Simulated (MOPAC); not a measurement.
# C3H11AlO (SMILES C[OH+][AlH-]([CH3])[CH3]): PM3 (COSMO acetonitrile)

We compute a geometry optimisation of C3H11AlO. Input form: an ASE script.

The results are computed with MOPAC 23.2.5.

5 further runs of the same task are left out: 5 set aside as unsound or not needed.

## Step 1: Starting point

C3H11AlO: 16 atoms, total charge 0, spin state singlet. As SMILES, `C[OH+][AlH-]([CH3])[CH3]`. Geometry: a rough force-field guess. This is one conformer, not always the lowest. The run starts from this shape.

Bond lengths: C1–O2 1.397 Å, O2–Al3 1.838 Å, Al3–C4 1.977 Å, Al3–C5 1.971 Å, C1–H6 1.118 Å, C1–H7 1.096 Å, C1–H8 1.175 Å, O2–H9 0.981 Å, Al3–H10 1.643 Å, C4–H11 1.182 Å, C4–H12 1.102 Å, C4–H13 1.056 Å, C5–H14 1.142 Å, C5–H15 1.119 Å, C5–H16 1.107 Å. Some angles: C1–O2–Al3 108.0°, O2–Al3–C4 110.7°, O2–Al3–C5 111.0°, C4–Al3–C5 111.0°, C1–O2–H9 105.7°, Al3–O2–H9 104.2°, O2–C1–H6 113.2°, O2–C1–H7 114.8°, O2–C1–H8 107.1°, O2–Al3–H10 109.3°.

## Step 2: A structure relaxation at PM3 (COSMO acetonitrile)

File mol.xyz:

```xyz
16

C      0.150200     2.220800     0.266300
O     -0.139400     1.265900    -0.712100
Al     0.427700    -0.369400    -0.094200
C      0.507500    -1.683700    -1.569300
C     -0.729900    -1.013400     1.365400
H     -0.426400     2.071000     1.212700
H      1.219300     2.389600     0.441800
H     -0.233800     3.256200    -0.136100
H     -1.117600     1.191300    -0.728100
H      1.954100    -0.227300     0.495800
H     -0.614700    -1.804400    -1.919800
H      0.818500    -2.665400    -1.177100
H      1.040300    -1.313800    -2.403000
H     -0.479400    -0.489300     2.348100
H     -0.620800    -2.118800     1.504900
H     -1.778500    -0.732100     1.149100
```

File job.py:

```python
from ase.calculators.mopac import MOPAC
from ase.optimize import BFGS
from ase.io import read

molecule = read("mol.xyz")
pm = MOPAC(label="job", method="PM3", task="1SCF GRADIENTS EPS=35.7 AUX(PRECISION=6) THREADS=1", charge=0)
molecule.calc = pm
opt = BFGS(molecule, trajectory="opt.traj")
done = opt.run(fmax=0.05, steps=80)
print("converged:", done)
epot = molecule.get_potential_energy()
print(f"heat of formation: {epot:.6f} eV")
print("dipole (e A):", molecule.get_dipole_moment().round(4))
print("final positions (A):")
for atom in molecule:
    print(f"{atom.symbol:2s} {atom.x:11.6f} {atom.y:11.6f} {atom.z:11.6f}")
```

Run with:

```sh
$ export ASE_MOPAC_COMMAND="mopac PREFIX.mop > /dev/null 2>&1"
$ python job.py
```

The log of the run:

```text
Step          Energy          fmax
BFGS:    0        -2.140486        3.305113
BFGS:    1        -2.540520        1.106659
BFGS:    2        -2.617437        0.684867
BFGS:    3        -2.664686        0.567926
BFGS:    4        -2.707399        0.481472
BFGS:    5        -2.735647        0.483721
BFGS:    6        -2.763369        0.401560
BFGS:    7        -2.789661        0.436071
BFGS:    8        -2.814927        0.346844
BFGS:    9        -2.833128        0.415399
BFGS:   10        -2.845676        0.328947
BFGS:   11        -2.852423        0.184948
BFGS:   12        -2.857120        0.239154
BFGS:   13        -2.861886        0.291921
BFGS:   14        -2.866827        0.221776
BFGS:   15        -2.869707        0.190408
BFGS:   16        -2.872024        0.156202
BFGS:   17        -2.874550        0.197218
BFGS:   18        -2.876403        0.191769
BFGS:   19        -2.877826        0.090642
BFGS:   20        -2.878463        0.077548
BFGS:   21        -2.879364        0.108231
BFGS:   22        -2.881591        0.164685
BFGS:   23        -2.883874        0.161247
BFGS:   24        -2.887036        0.090493
BFGS:   25        -2.887770        0.089348
BFGS:   26        -2.887367        0.107788
BFGS:   27        -2.888584        0.113888
BFGS:   28        -2.889604        0.094178
BFGS:   29        -2.890345        0.050666
BFGS:   30        -2.889672        0.054510
BFGS:   31        -2.889856        0.062065
BFGS:   32        -2.890195        0.079239
BFGS:   33        -2.892178        0.069795
BFGS:   34        -2.891409        0.051768
BFGS:   35        -2.891880        0.055726
BFGS:   36        -2.892365        0.072736
BFGS:   37        -2.893181        0.085312
BFGS:   38        -2.893686        0.079106
BFGS:   39        -2.894250        0.059082
BFGS:   40        -2.894367        0.043131
converged: True
heat of formation: -2.894367 eV
dipole (e A): [-0.609   1.0834 -0.1605]
final positions (A):
C     0.102333    2.163634    0.264985
O    -0.169468    1.230131   -0.772535
Al    0.430190   -0.372517   -0.028271
C     0.442554   -1.619012   -1.528654
C    -0.722369   -0.942725    1.436058
H    -0.351854    1.814457    1.203023
H     1.196261    2.150234    0.342029
H    -0.262477    3.166047    0.008803
H    -1.071549    1.357982   -1.060949
H     1.893863   -0.175177    0.474197
H    -0.562748   -1.770337   -1.917207
H     0.831315   -2.584129   -1.201286
H     1.072681   -1.250224   -2.336042
H    -0.475553   -0.431153    2.364341
H    -0.608817   -2.016416    1.595562
H    -1.767263   -0.743596    1.200345
```

The calculator wrote job.mop:

```
PM3 1SCF GRADIENTS EPS=35.7 AUX(PRECISION=6) THREADS=1 DISP RELSCF=0.0001 
Title: ASE calculation

 C  0.10233305521625588 1 2.1636344790859106 1 0.26498451495972436 1
 O  -0.16946787250531145 1 1.2301306684130433 1 -0.7725348429043918 1
 Al 0.4301899085310499 1 -0.37251669679323474 1 -0.028271450166013026 1
 C  0.4425544309991553 1 -1.619011936541157 1 -1.528653738125115 1
 C  -0.722368649174226 1 -0.9427247307883259 1 1.4360581778754713 1
 H  -0.3518542460565601 1 1.8144569149696614 1 1.2030228982230295 1
 H  1.19626051854422 1 2.150234338377757 1 0.3420287715322461 1
 H  -0.2624774346880119 1 3.166047252781209 1 0.00880321970384486 1
 H  -1.0715489587922753 1 1.357981914941229 1 -1.0609485487875836 1
 H  1.8938634207679483 1 -0.17517693920098895 1 0.4741970541862444 1
 H  -0.5627475803793667 1 -1.770337210822106 1 -1.917207197140959 1
 H  0.8313152890826186 1 -2.5841293417023325 1 -1.2012860571011232 1
 H  1.0726813429647382 1 -1.2502242014154796 1 -2.336041680205615 1
 H  -0.47555327817651005 1 -0.43115312991930455 1 2.3643414607857838 1
 H  -0.6088168079416988 1 -2.0164158033287833 1 1.595562128794088 1
 H  -1.7672631811586819 1 -0.7435956416301924 1 1.2003453032261682 1
```

Wall time 2.7 s (1 thread of Arm Neoverse N1, shared host).

Step by step:

```tsv
step	energy from the first frame kept (eV)	largest force (eV/Å)
0	0.0000	3.3051
2	-0.4770	0.6849
4	-0.5669	0.4815
6	-0.6229	0.4016
8	-0.6744	0.3468
10	-0.7052	0.3289
12	-0.7166	0.2392
14	-0.7263	0.2218
16	-0.7315	0.1562
18	-0.7359	0.1918
20	-0.7380	0.0775
22	-0.7411	0.1647
24	-0.7466	0.0905
26	-0.7469	0.1078
28	-0.7491	0.0942
30	-0.7492	0.0545
32	-0.7497	0.0792
34	-0.7509	0.0518
36	-0.7519	0.0727
38	-0.7532	0.0791
40	-0.7539	0.0431
```

After the run. Bond lengths: C1–O2 1.422 Å, O2–Al3 1.866 Å, Al3–C4 1.951 Å, Al3–C5 1.949 Å, C1–H6 1.099 Å, C1–H7 1.097 Å, C1–H8 1.097 Å, O2–H9 0.956 Å, Al3–H10 1.560 Å, C4–H11 1.088 Å, C4–H12 1.091 Å, C4–H13 1.089 Å, C5–H14 1.088 Å, C5–H15 1.091 Å, C5–H16 1.090 Å. Some angles: C1–O2–Al3 102.2°, O2–Al3–C4 104.1°, O2–Al3–C5 111.2°, C4–Al3–C5 113.2°, C1–O2–H9 108.2°, Al3–O2–H9 122.6°, O2–C1–H6 109.6°, O2–C1–H7 103.5°, O2–C1–H8 111.5°, O2–Al3–H10 108.7°.

## Step 3: Summary of results

Level: PM3 (COSMO acetonitrile).

```
               quantity           value
total energy at the end    -31.96132 Eh
          dipole moment          6.02 D
            HOMO energy       -10.06 eV
            LUMO energy        -0.44 eV
          HOMO–LUMO gap         9.62 eV
      heat of formation  -66.7 kcal/mol
```

What this shows: At the final geometry: Bond lengths: C1–O2 1.422 Å, O2–Al3 1.866 Å, Al3–C4 1.951 Å, Al3–C5 1.949 Å, C1–H6 1.099 Å, C1–H7 1.097 Å, C1–H8 1.097 Å, O2–H9 0.956 Å, Al3–H10 1.560 Å, C4–H11 1.088 Å, C4–H12 1.091 Å, C4–H13 1.089 Å, C5–H14 1.088 Å, C5–H15 1.091 Å, C5–H16 1.090 Å. Some angles: C1–O2–Al3 102.2°, O2–Al3–C4 104.1°, O2–Al3–C5 111.2°, C4–Al3–C5 113.2°, C1–O2–H9 108.2°, Al3–O2–H9 122.6°, O2–C1–H6 109.6°, O2–C1–H7 103.5°, O2–C1–H8 111.5°, O2–Al3–H10 108.7°. The optimisation took 40 steps and changed the energy by -0.754 eV.
